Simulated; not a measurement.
# GaGe4: what a guessed cell relaxes into

The task: take a trial cell of GaGe4 to zero force and stress.

Method: DFT PBE, scalar-relativistic, plane waves, PAW.

**1. The starting structure**

Symmetry: P6/mmm, No. 191, hexagonal system. Conventional cell: a = 4.158 Å, b = 4.158 Å, c = 19.000 Å, α = 90.00°, β = 90.00°, γ = 120.00°. Ga (site symmetry 6/mmm) is surrounded by 12 Ge at 3.22 Å. Ge (site symmetry 3m) has 3 Ge at 2.40 Å as nearest neighbours.

Structure file:

```cif
data_structure
_symmetry_space_group_name_H-M 'P6/mmm'
_symmetry_Int_Tables_number 191
_cell_length_a 4.1578
_cell_length_b 4.1578
_cell_length_c 19.0000
_cell_angle_alpha 90.000
_cell_angle_beta 90.000
_cell_angle_gamma 120.000
_cell_volume 284.45
loop_
_atom_site_label
_atom_site_type_symbol
_atom_site_symmetry_multiplicity
_atom_site_Wyckoff_symbol
_atom_site_fract_x
_atom_site_fract_y
_atom_site_fract_z
_atom_site_occupancy
Ga1 Ga 1 b 0.00000 0.00000 0.50000 1
Ge1 Ge 4 h 0.33333 0.66667 0.38706 1
```

The cell is invented: species swapped into a sheet modelled on a layer of TiB4, with Ge on the B sites and Ga on the Ti sites. Lengths come from tabulated atomic sizes and are only a guess.

It is a sheet, periodic along a and b, with vacuum along c; volumes and pressures of the box carry no meaning, and space groups named for it are those of the box.

**2. The guess as it stands, on a coarse mesh**

input.yaml reads:

```yaml
crystal:
  lattice:
    - [4.15777518, 0.0, 0.0]
    - [-2.07888759, 3.60073893, 0.0]
    - [0.0, 0.0, 19.0]
  atoms:
    - { symbol: Ga, position: [0.0, 0.0, 0.5] }
    - { symbol: Ge, position: [0.33333333, 0.66666667, 0.38705534] }
    - { symbol: Ge, position: [0.66666667, 0.33333333, 0.38705534] }
    - { symbol: Ge, position: [0.33333333, 0.66666667, 0.61294466] }
    - { symbol: Ge, position: [0.66666667, 0.33333333, 0.61294466] }
  periodic: [true, true, false]
basis:
  ecutwfc: 420
kpoints:
  mp_grid: { grid: [6, 6, 1] }
hamiltonian:
  xc: pbe
scf:
  occupations: { method: gaussian, width: 0.1 }
  lower_state_search: "off"
output:
  forces: true
  stress: true
  eigenvalues: true
```

Launch:

```
> dft run input.yaml --threads 1 --pin off --max-ram 2048MiB --backend cpu --events-out ev --progress --plain --runs-dir out
```

Output, shortened:

```text
Warning: crystal.periodic: the lattice vector that does not repeat stood 0.000° off the slab's normal, 19.000 Å along it as the deck builds it. The run solves the slab on a vector along the normal, 32.384 Å long, with every atom where it was (on the deck's vector they left 14.71 Å outside [...]
Warning: RAYON_NUM_THREADS=1 ignored (pool sized by the plan → 1); use --threads N
[...]
Pseudopotentials: kind: paw
Pseudopotential: Ga, paw, valence charge 13, recommended cutoff 420 eV (normal), Ga.paw
Pseudopotential: Ge, paw, valence charge 14, recommended cutoff 420 eV (normal), Ge.paw
Functional definition: PBE
[...]
Crystal: 5 atoms, lattice volume = 484.820 Å³
Basis set: ecut = 420 eV, 9379 PW (Γ), exchange–correlation on 60×60×450 points (8 copies of the dense FFT grid, shifted against one another)
[...]
SCF iter   9: F=-20960.571030 eV  HF=-20960.571030 eV  |F-HF|=6.92e-9  |Δ(HF+E_count)|=   1.68e-7  Δρ=2.19e-6  dr2=1.57e-8  ethr=1.45e-10  ⟨swp⟩=16.3  Hψ=1543  notcnv=0
[...]
SCF converged after 9 iterations
Free energy (F): -20960.571030 eV
[...]
E sigma→0 (E₀):  -20960.561832 eV
Entropy (-TS):   -0.018397 eV (-3.679 meV/atom)
Fermi energy:    -4.349844 eV
[...]
--- Forces (eV/Å), atoms counted from 1 ---
  atom   1  Ga     0.00000000     0.00000000     0.00000000
  atom   2  Ge     0.00000000    -0.00000000    -0.02441464
  atom   3  Ge     0.00000000     0.00000000    -0.02441464
  atom   4  Ge     0.00000000    -0.00000000     0.02441464
  atom   5  Ge     0.00000000     0.00000000     0.02441464
[...]
--- 2D stress c σ (N/m, compression-positive) ---
        2.903581       0.000000       0.000000
        0.000000       2.903581       0.000000
        0.000000       0.000000       0.000000
  P = ½ c Tr σ = 2.9036 N/m
--- Band table (eV; the first three rows and the last of 7) ---
[...]
  ° read free of the cell's end (the report's vacuum.weakly_bound_levels)
```

It took 11 s on 1 thread of Arm Neoverse V1, shared host; peak memory 0.64 GiB.

From the probe: largest force 0.02 eV/Å, gap on this mesh none (metal). A cheap, loose relaxation comes first.

(Continued in part 2 of 3.)
